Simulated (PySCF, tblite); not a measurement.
# AlBrH8O5Si2, an adsorbate on a surface model as drawn (vicinal silanol): infrared bands, NMR shifts, interaction energy and core binding energies, part 3 of 4

tblite 0.8.0 and PySCF 2.14.0. Atoms count from 0, parts from 1. Earlier steps stand in the parts before.

## 6. Core holes by ΔSCF: SCAN, X2C

Job settings and geometry (Å):

```
{"job": {"kind": "xps", "holes": 3}, "charge": 0, "multiplicity": 1, "parts": [{"atoms": "0-14", "charge": 0, "multiplicity": 1}, {"atoms": "15-16", "charge": 0, "multiplicity": 1}]}
O     -0.614502    -0.425443     1.518186
Si     0.862807    -1.005999     1.702261
O      1.945229    -0.310446     0.649174
Si     2.304659     0.626330    -0.570912
O      0.917624     0.833084    -1.510381
Al    -0.662623    -0.249346    -1.864294
O     -1.770175     0.495177    -0.865673
O     -0.178341    -1.768626    -1.460678
H     -1.005391    -0.268065     0.644561
H      1.013985    -2.428679     1.416644
H      1.303867    -0.549428     3.009536
H      2.591036     1.991830    -0.147529
H      3.269578    -0.055731    -1.417103
H     -2.521703     0.992864    -0.584553
H      0.105832    -2.665043    -1.410205
Br    -0.885876     0.195423    -4.078677
H      0.900580     1.624255    -2.055442
```

Method: delta-SCF UKS SCAN, pcX-2 on the ionised atom, pcseg-1 elsewhere, spin-free X2C.

Standard output:

```text
ground state, core basis on atom 3 (Si), 233 functions
  cycle   1  E = -3802.56960304  |g| = 1.49e+00
  cycle   2  E = -3801.65655426  |g| = 2.62e+00
  cycle   3  E = -3802.96830713  |g| = 1.95e-01
  cycle   4  E = -3802.97573313  |g| = 1.02e-01
  cycle   5  E = -3802.97755369  |g| = 3.49e-02
  cycle   6  E = -3802.97779787  |g| = 8.88e-03
  cycle   7  E = -3802.97781285  |g| = 3.71e-03
  cycle   8  E = -3802.97782285  |g| = 1.28e-03
  cycle   9  E = -3802.97781904  |g| = 2.63e-04
  E(ground) = -3803.20036507 Eh
hole in Si 2p of atom 3
  cycle   1  E = -3798.64936225  |g| = 1.24e+00
  cycle   2  E = -3793.55631224  |g| = 2.23e+00
  cycle   3  E = -3798.55879193  |g| = 7.81e-01
  cycle   4  E = -3798.91558844  |g| = 2.57e-01
  cycle   5  E = -3798.93623808  |g| = 2.67e-01
  cycle   6  E = -3798.96376884  |g| = 3.73e-02
  cycle   7  E = -3798.96391287  |g| = 3.37e-02
  cycle   8  E = -3798.96434136  |g| = 4.63e-03
  cycle   9  E = -3798.96434981  |g| = 1.56e-03
  cycle  10  E = -3798.96434827  |g| = 7.24e-04
  cycle  11  E = -3798.96434965  |g| = 1.93e-04
  E(ion) = -3799.19724701 Eh   <S^2> = 0.7517   hole on atom = 1.003   binding energy = 108.930 eV
  2p3/2 = 108.784 eV   2p1/2 = 109.414 eV
ground state, core basis on atom 4 (O), 222 functions
  cycle   1  E = -3802.90008663  |g| = 1.09e-01
  cycle   2  E = -3802.89880286  |g| = 1.07e-01
  cycle   3  E = -3802.90037559  |g| = 4.87e-02
  cycle   4  E = -3802.90076491  |g| = 6.55e-03
  cycle   5  E = -3802.90077371  |g| = 2.28e-03
  cycle   6  E = -3802.90077549  |g| = 3.00e-04
  E(ground) = -3803.16097279 Eh
hole in O 1s of atom 4
  cycle   1  E = -3782.21525578  |g| = 2.22e+00
  cycle   2  E = -3779.82353279  |g| = 2.64e+00
  cycle   3  E = -3782.71637146  |g| = 7.99e-01
  cycle   4  E = -3782.96561868  |g| = 4.13e-01
  cycle   5  E = -3783.01951179  |g| = 1.70e-01
  cycle   6  E = -3783.02972970  |g| = 4.50e-02
  cycle   7  E = -3783.03060304  |g| = 1.78e-02
  cycle   8  E = -3783.03071206  |g| = 5.58e-03
  cycle   9  E = -3783.03072369  |g| = 2.10e-03
  cycle  10  E = -3783.03072287  |g| = 8.35e-04
  cycle  11  E = -3783.03072211  |g| = 4.11e-04
  E(ion) = -3783.29079644 Eh   <S^2> = 0.7614   hole on atom = 1.000   binding energy = 540.695 eV
ground state, core basis on atom 5 (Al), 233 functions
  cycle   1  E = -3802.95254854  |g| = 2.59e-01
  cycle   2  E = -3802.95033898  |g| = 1.55e-01
  cycle   3  E = -3802.95179232  |g| = 1.21e-01
  cycle   4  E = -3802.95438770  |g| = 1.85e-02
  cycle   5  E = -3802.95444695  |g| = 4.15e-03
  cycle   6  E = -3802.95444943  |g| = 8.60e-04
  cycle   7  E = -3802.95444898  |g| = 2.43e-04
  E(ground) = -3803.17979908 Eh
hole in Al 2p of atom 5
  cycle   1  E = -3799.70083546  |g| = 1.10e+00
  cycle   2  E = -3799.58208256  |g| = 1.02e+00
  cycle   3  E = -3799.91368807  |g| = 3.12e-01
  cycle   4  E = -3799.97202202  |g| = 7.11e-02
  cycle   5  E = -3799.97338086  |g| = 4.78e-02
  cycle   6  E = -3799.97420355  |g| = 1.18e-02
  cycle   7  E = -3799.97425424  |g| = 3.05e-03
  cycle   8  E = -3799.97425920  |g| = 1.52e-03
  cycle   9  E = -3799.97425947  |g| = 2.53e-04
  E(ion) = -3800.20474601 Eh   <S^2> = 0.7513   hole on atom = 1.004   binding energy = 80.955 eV
  2p3/2 = 80.926 eV   2p1/2 = 81.384 eV

== part 1 alone, relaxed ==
ground state, core basis on atom 3 (Si), 201 functions
  cycle   1  E = -1203.24294749  |g| = 1.58e+00
  cycle   2  E = -1202.07480696  |g| = 2.89e+00
  cycle   3  E = -1203.69937433  |g| = 1.61e-01
  cycle   4  E = -1203.70219043  |g| = 1.28e-01
  cycle   5  E = -1203.70515180  |g| = 2.83e-02
  cycle   6  E = -1203.70531315  |g| = 7.36e-03
  cycle   7  E = -1203.70531799  |g| = 4.09e-03
  cycle   8  E = -1203.70532063  |g| = 9.38e-04
  cycle   9  E = -1203.70532380  |g| = 1.65e-04
  E(ground) = -1203.77747001 Eh
hole in Si 2p of atom 3
  cycle   1  E = -1199.42065192  |g| = 1.24e+00
  cycle   2  E = -1199.32002908  |g| = 1.09e+00
  cycle   3  E = -1199.68343183  |g| = 3.43e-01
  cycle   4  E = -1199.72728143  |g| = 1.36e-01
  cycle   5  E = -1199.73326739  |g| = 4.28e-02
  cycle   6  E = -1199.73395886  |g| = 1.86e-02
  cycle   7  E = -1199.73407427  |g| = 7.32e-03
  cycle   8  E = -1199.73409486  |g| = 1.90e-03
  cycle   9  E = -1199.73409643  |g| = 7.31e-04
  cycle  10  E = -1199.73409400  |g| = 1.24e-04
  E(ion) = -1199.81786818 Eh   <S^2> = 0.7519   hole on atom = 1.003   binding energy = 107.746 eV
  2p3/2 = 107.591 eV   2p1/2 = 108.220 eV
ground state, core basis on atom 4 (O), 190 functions
  cycle   1  E = -1203.63021957  |g| = 1.14e-01
  cycle   2  E = -1203.62785929  |g| = 1.36e-01
  cycle   3  E = -1203.63061834  |g| = 5.31e-02
  cycle   4  E = -1203.63108627  |g| = 7.38e-03
  cycle   5  E = -1203.63110087  |g| = 3.03e-03
  cycle   6  E = -1203.63110233  |g| = 3.87e-04
  E(ground) = -1203.74103307 Eh
hole in O 1s of atom 4
  cycle   1  E = -1183.05379614  |g| = 2.23e+00
  cycle   2  E = -1182.68999977  |g| = 2.15e+00
  cycle   3  E = -1183.83123495  |g| = 4.09e-01
  cycle   4  E = -1183.84233586  |g| = 3.24e-01
  cycle   5  E = -1183.88172638  |g| = 4.87e-02
  cycle   6  E = -1183.88239398  |g| = 2.38e-02
  cycle   7  E = -1183.88259611  |g| = 6.26e-03
  cycle   8  E = -1183.88261123  |g| = 1.82e-03
  cycle   9  E = -1183.88261311  |g| = 1.05e-03
  cycle  10  E = -1183.88261235  |g| = 4.82e-04
  E(ion) = -1183.99468440 Eh   <S^2> = 0.7619   hole on atom = 1.000   binding energy = 537.326 eV
ground state, core basis on atom 5 (Al), 201 functions
  cycle   1  E = -1203.67888051  |g| = 2.68e-01
  cycle   2  E = -1203.67329055  |g| = 2.15e-01
  cycle   3  E = -1203.67731811  |g| = 1.49e-01
  cycle   4  E = -1203.68148675  |g| = 2.26e-02
  cycle   5  E = -1203.68156731  |g| = 7.04e-03
  cycle   6  E = -1203.68157966  |g| = 8.25e-04
  cycle   7  E = -1203.68157796  |g| = 3.85e-04
  E(ground) = -1203.75879568 Eh
hole in Al 2p of atom 5
  cycle   1  E = -1200.43366090  |g| = 1.08e+00
  cycle   2  E = -1200.39164935  |g| = 9.42e-01
  cycle   3  E = -1200.65994415  |g| = 2.92e-01
  cycle   4  E = -1200.69541947  |g| = 1.02e-01
  cycle   5  E = -1200.69833084  |g| = 4.17e-02
  cycle   6  E = -1200.69913958  |g| = 9.03e-03
  cycle   7  E = -1200.69914854  |g| = 7.89e-03
  cycle   8  E = -1200.69917307  |g| = 9.06e-04
  cycle   9  E = -1200.69917303  |g| = 2.97e-04
  E(ion) = -1200.78311329 Eh   <S^2> = 0.7520   hole on atom = 1.003   binding energy = 80.972 eV
  2p3/2 = 80.611 eV   2p1/2 = 81.109 eV
```

Run time: 4.6 min. Hardware: 1 thread of Intel Xeon at 2.70GHz, shared host; peak memory 0.59 GiB.

Binding energies by hole, beside the orbital energy of the ground state; the difference holds orbital relaxation and, for a density functional, its self-interaction error:

```tsv
hole	stands for	ΔSCF (eV; 2p as the shell's mean)	−ε (eV)	⟨S²⟩
Si2p on Si3	Si3	108.99	97.9	0.752
O1s on O4	O4	540.70	518.9	0.761
Al2p on Al5	Al5	81.08	71.0	0.751
```

With the spin-orbit splitting: Si3 2p3/2 108.78, 2p1/2 109.41 eV; Al5 2p3/2 80.93, 2p1/2 81.38 eV. The table gives each 2p level as the mean over the whole 2p shell (two parts 2p3/2, one part 2p1/2), which differs a little from the single hole in the log.

## 7. Counterpoise and decomposition: B3LYP-D4/def2-SVP

The job, as its differences from that of step 6:

```diff
@@ -1,2 +1,2 @@
-{"job": {"kind": "xps", "holes": 3}, "charge": 0, "multiplicity": 1, "parts": [{"atoms": "0-14", "charge": 0, "multiplicity": 1}, {"atoms": "15-16", "charge": 0, "multiplicity": 1}]}
+{"job": {"kind": "inter", "xc": "B3LYP", "basis": "def2-SVP", "disp": "d4"}, "charge": 0, "multiplicity": 1, "parts": [{"atoms": "0-14", "charge": 0, "multiplicity": 1}, {"atoms": "15-16", "charge": 0, "multiplicity": 1}]}
 O     -0.614502    -0.425443     1.518186
```

With the program's defaults for keys left out, this is: B3LYP-D4/def2-SVP interaction energy, counterpoise and uncorrected, gas phase.

Standard output:

```text
part 1, own basis, geometry of the cluster
coarse grid: 14648 points
cycle   1  E = -1200.7669851444  dE =  1.181e+00  |g| = 1.706e+00  |ddm| = 4.048e+00
cycle   2  E = -1198.2961986083  dE =  2.471e+00  |g| = 3.360e+00  |ddm| = 4.343e+00
cycle   3  E = -1201.1394276690  dE = -2.843e+00  |g| = 9.192e-01  |ddm| = 3.681e+00
cycle   4  E = -1201.3125029244  dE = -1.731e-01  |g| = 1.582e-01  |ddm| = 6.620e-01
cycle   5  E = -1201.3216171432  dE = -9.114e-03  |g| = 8.324e-02  |ddm| = 3.474e-01
cycle   6  E = -1201.3230560140  dE = -1.439e-03  |g| = 3.317e-02  |ddm| = 1.064e-01
cycle   7  E = -1201.3232343699  dE = -1.784e-04  |g| = 1.395e-02  |ddm| = 3.226e-02
cycle   8  E = -1201.3232712842  dE = -3.691e-05  |g| = 1.864e-03  |ddm| = 1.131e-02
cycle   9  E = -1201.3232719750  dE = -6.907e-07  |g| = 9.039e-04  |ddm| = 2.371e-03
final grid: 129392 points
cycle  10  E = -1201.5144768629  dE = -3.145e-05  |g| = 3.477e-03  |ddm| = 1.813e-02
cycle  11  E = -1201.5144735644  dE =  3.299e-06  |g| = 5.529e-03  |ddm| = 6.277e-03
cycle  12  E = -1201.5144791845  dE = -5.620e-06  |g| = 4.196e-04  |ddm| = 4.172e-03
cycle  13  E = -1201.5144792065  dE = -2.206e-08  |g| = 3.315e-04  |ddm| = 7.201e-04
cycle  14  E = -1201.5144792273  dE = -2.078e-08  |g| = 7.955e-05  |ddm| = 2.929e-04
cycle  15  E = -1201.5144792286  dE = -1.256e-09  |g| = 2.394e-05  |ddm| = 8.581e-05
cycle  16  E = -1201.5144792287  dE = -1.110e-10  |g| = 7.796e-06  |ddm| = 2.468e-05
converged SCF energy = -1201.5144792287

part 2, own basis, geometry of the cluster
coarse grid: 9808 points
cycle   1  E = -2574.1160346444  dE = -9.747e-01  |g| = 3.462e-01  |ddm| = 8.073e-01
cycle   2  E = -2573.6670498895  dE =  4.490e-01  |g| = 9.101e-01  |ddm| = 2.278e+00
cycle   3  E = -2573.8410795727  dE = -1.740e-01  |g| = 5.752e-01  |ddm| = 6.320e-01
cycle   4  E = -2574.0894627829  dE = -2.484e-01  |g| = 3.817e-01  |ddm| = 2.110e+00
cycle   5  E = -2574.0845538493  dE =  4.909e-03  |g| = 3.945e-01  |ddm| = 2.772e-02
cycle   6  E = -2574.1792759041  dE = -9.472e-02  |g| = 3.281e-01  |ddm| = 4.254e-01
cycle   7  E = -2573.9027011344  dE =  2.766e-01  |g| = 4.888e-01  |ddm| = 2.097e+00
cycle   8  E = -2574.2858330027  dE = -3.831e-01  |g| = 1.768e-01  |ddm| = 2.139e+00
cycle   9  E = -2574.2268423150  dE =  5.899e-02  |g| = 3.055e-01  |ddm| = 7.868e-01
cycle  10  E = -2574.3006772776  dE = -7.383e-02  |g| = 1.821e-02  |ddm| = 5.799e-01
cycle  11  E = -2574.3008862954  dE = -2.090e-04  |g| = 9.513e-03  |ddm| = 5.668e-02
cycle  12  E = -2574.3009500028  dE = -6.371e-05  |g| = 6.152e-03  |ddm| = 3.700e-02
cycle  13  E = -2574.3009658747  dE = -1.587e-05  |g| = 4.836e-03  |ddm| = 2.263e-02
cycle  14  E = -2574.3009460273  dE =  1.985e-05  |g| = 7.464e-03  |ddm| = 2.141e-02
cycle  15  E = -2574.3009819716  dE = -3.594e-05  |g| = 4.109e-04  |ddm| = 1.104e-02
cycle  16  E = -2574.3009820634  dE = -9.185e-08  |g| = 1.450e-04  |ddm| = 4.212e-04
final grid: 18448 points
cycle  17  E = -2574.3009697205  dE =  5.514e-07  |g| = 9.749e-04  |ddm| = 1.650e-03
cycle  18  E = -2574.3009489354  dE =  2.079e-05  |g| = 6.012e-03  |ddm| = 1.015e-02
cycle  19  E = -2574.3009702872  dE = -2.135e-05  |g| = 2.773e-05  |ddm| = 8.682e-03
cycle  20  E = -2574.3009702877  dE = -5.152e-10  |g| = 1.227e-06  |ddm| = 4.518e-05
converged SCF energy = -2574.3009702877

part 1, own basis, relaxed alone
coarse grid: 14648 points
cycle   1  E = -1200.8623220154  dE =  1.350e+00  |g| = 1.699e+00  |ddm| = 4.073e+00
cycle   2  E = -1199.8665302566  dE =  9.958e-01  |g| = 2.801e+00  |ddm| = 3.656e+00
cycle   3  E = -1201.3916936732  dE = -1.525e+00  |g| = 1.193e-01  |ddm| = 2.577e+00
cycle   4  E = -1201.3931950303  dE = -1.501e-03  |g| = 9.676e-02  |ddm| = 1.791e-01
cycle   5  E = -1201.3948708514  dE = -1.676e-03  |g| = 2.030e-02  |ddm| = 8.077e-02
cycle   6  E = -1201.3949526418  dE = -8.179e-05  |g| = 4.002e-03  |ddm| = 1.987e-02
cycle   7  E = -1201.3949553791  dE = -2.737e-06  |g| = 1.887e-03  |ddm| = 4.615e-03
final grid: 129392 points
cycle   8  E = -1201.5879022389  dE = -2.996e-05  |g| = 4.566e-03  |ddm| = 1.761e-02
cycle   9  E = -1201.5878959584  dE =  6.281e-06  |g| = 7.476e-03  |ddm| = 8.560e-03
cycle  10  E = -1201.5879061877  dE = -1.023e-05  |g| = 3.438e-04  |ddm| = 5.492e-03
cycle  11  E = -1201.5879062082  dE = -2.056e-08  |g| = 2.222e-04  |ddm| = 5.661e-04
cycle  12  E = -1201.5879062169  dE = -8.670e-09  |g| = 6.638e-05  |ddm| = 2.037e-04
cycle  13  E = -1201.5879062178  dE = -8.586e-10  |g| = 1.201e-05  |ddm| = 6.661e-05
converged SCF energy = -1201.5879062178

part 2, own basis, relaxed alone
coarse grid: 9808 points
cycle   1  E = -2574.4652682410  dE = -1.080e+00  |g| = 1.562e-01  |ddm| = 1.159e+00
cycle   2  E = -2574.4678957574  dE = -2.628e-03  |g| = 1.168e-01  |ddm| = 3.672e-01
cycle   3  E = -2574.4725782044  dE = -4.682e-03  |g| = 2.970e-02  |ddm| = 1.837e-01
cycle   4  E = -2574.4727106404  dE = -1.324e-04  |g| = 1.590e-03  |ddm| = 2.242e-02
cycle   5  E = -2574.4727108723  dE = -2.319e-07  |g| = 6.053e-04  |ddm| = 1.610e-03
final grid: 18448 points
cycle   6  E = -2574.4726891072  dE = -2.836e-08  |g| = 5.194e-04  |ddm| = 1.031e-03
cycle   7  E = -2574.4726891221  dE = -1.488e-08  |g| = 4.419e-04  |ddm| = 8.021e-04
cycle   8  E = -2574.4726891519  dE = -2.975e-08  |g| = 9.470e-06  |ddm| = 3.431e-04
cycle   9  E = -2574.4726891519  dE = -1.864e-11  |g| = 2.774e-06  |ddm| = 1.794e-05
converged SCF energy = -2574.4726891519

cluster
final grid: 147832 points
cycle   1  E = -3776.0708159812  dE = -4.579e-01  |g| = 3.159e-01  |ddm| = 2.546e+00
cycle   2  E = -3776.0774740073  dE = -6.658e-03  |g| = 3.100e-01  |ddm| = 6.676e-01
cycle   3  E = -3776.0997471410  dE = -2.227e-02  |g| = 6.338e-02  |ddm| = 3.016e-01
cycle   4  E = -3776.1004222106  dE = -6.751e-04  |g| = 1.866e-02  |ddm| = 5.868e-02
cycle   5  E = -3776.1004920345  dE = -6.982e-05  |g| = 4.681e-03  |ddm| = 2.109e-02
cycle   6  E = -3776.1004971203  dE = -5.086e-06  |g| = 2.200e-03  |ddm| = 7.327e-03
cycle   7  E = -3776.1004978395  dE = -7.192e-07  |g| = 5.254e-04  |ddm| = 1.881e-03
cycle   8  E = -3776.1004978909  dE = -5.136e-08  |g| = 1.917e-04  |ddm| = 6.334e-04
cycle   9  E = -3776.1004978972  dE = -6.392e-09  |g| = 3.030e-05  |ddm| = 1.806e-04
cycle  10  E = -3776.1004978974  dE = -1.255e-10  |g| = 1.815e-05  |ddm| = 3.973e-05
converged SCF energy = -3776.1004978974

part 1 in the basis of the cluster
final grid: 147832 points
cycle   1  E = -1201.5202109362  dE = -5.729e-03  |g| = 1.490e-02  |ddm| = 5.227e-01
cycle   2  E = -1201.5201247448  dE =  8.619e-05  |g| = 2.744e-02  |ddm| = 4.355e-02
cycle   3  E = -1201.5202716410  dE = -1.469e-04  |g| = 2.534e-03  |ddm| = 2.166e-02
cycle   4  E = -1201.5202720352  dE = -3.942e-07  |g| = 2.241e-03  |ddm| = 3.778e-03
cycle   5  E = -1201.5202729813  dE = -9.461e-07  |g| = 2.157e-04  |ddm| = 1.663e-03
cycle   6  E = -1201.5202729918  dE = -1.052e-08  |g| = 7.383e-05  |ddm| = 3.254e-04
cycle   7  E = -1201.5202729928  dE = -9.732e-10  |g| = 3.299e-05  |ddm| = 8.260e-05
cycle   8  E = -1201.5202729930  dE = -2.324e-10  |g| = 5.898e-06  |ddm| = 3.337e-05
converged SCF energy = -1201.5202729930

part 2 in the basis of the cluster
final grid: 147832 points
cycle   1  E = -2574.3040515869  dE = -3.103e-03  |g| = 1.147e-02  |ddm| = 2.940e-01
cycle   2  E = -2574.3030739999  dE =  9.776e-04  |g| = 4.324e-02  |ddm| = 7.708e-02
cycle   3  E = -2574.3040017635  dE = -9.278e-04  |g| = 1.298e-02  |ddm| = 8.060e-02
cycle   4  E = -2574.3041074465  dE = -1.057e-04  |g| = 2.090e-03  |ddm| = 2.309e-02
cycle   5  E = -2574.3041103046  dE = -2.858e-06  |g| = 1.501e-04  |ddm| = 3.238e-03
cycle   6  E = -2574.3041103274  dE = -2.278e-08  |g| = 5.610e-05  |ddm| = 6.112e-04
cycle   7  E = -2574.3041103325  dE = -5.090e-09  |g| = 2.686e-05  |ddm| = 3.348e-04
cycle   8  E = -2574.3041103349  dE = -2.442e-09  |g| = 9.546e-06  |ddm| = 4.240e-04
cycle   9  E = -2574.3041103350  dE = -7.412e-11  |g| = 2.860e-06  |ddm| = 4.219e-05
converged SCF energy = -2574.3041103350

Interaction energy (kcal/mol)
  counterpoise     -176.948
  uncorrected      -182.566
  dispersion part    -3.684
  deformation       153.296
  binding           -23.652

Decomposition of the uncorrected value (kcal/mol)
  electrostatic    -161.377
  Pauli             288.480
  orbital          -305.985
  dispersion         -3.684

Charge of each part in the cluster: 0.305 -0.305
```

Run time: 2.9 min. Hardware: 1 thread of Intel Xeon at 2.70GHz, shared host; peak memory 0.73 GiB.

Counterpoise interaction energy: -176.9 kcal/mol.

At this geometry H16 has moved to O4 of another part (0.96 Å), so this energy is mostly that of cutting a chemical bond between strained fragments, not an intermolecular interaction.

[end of part 3 of 4]
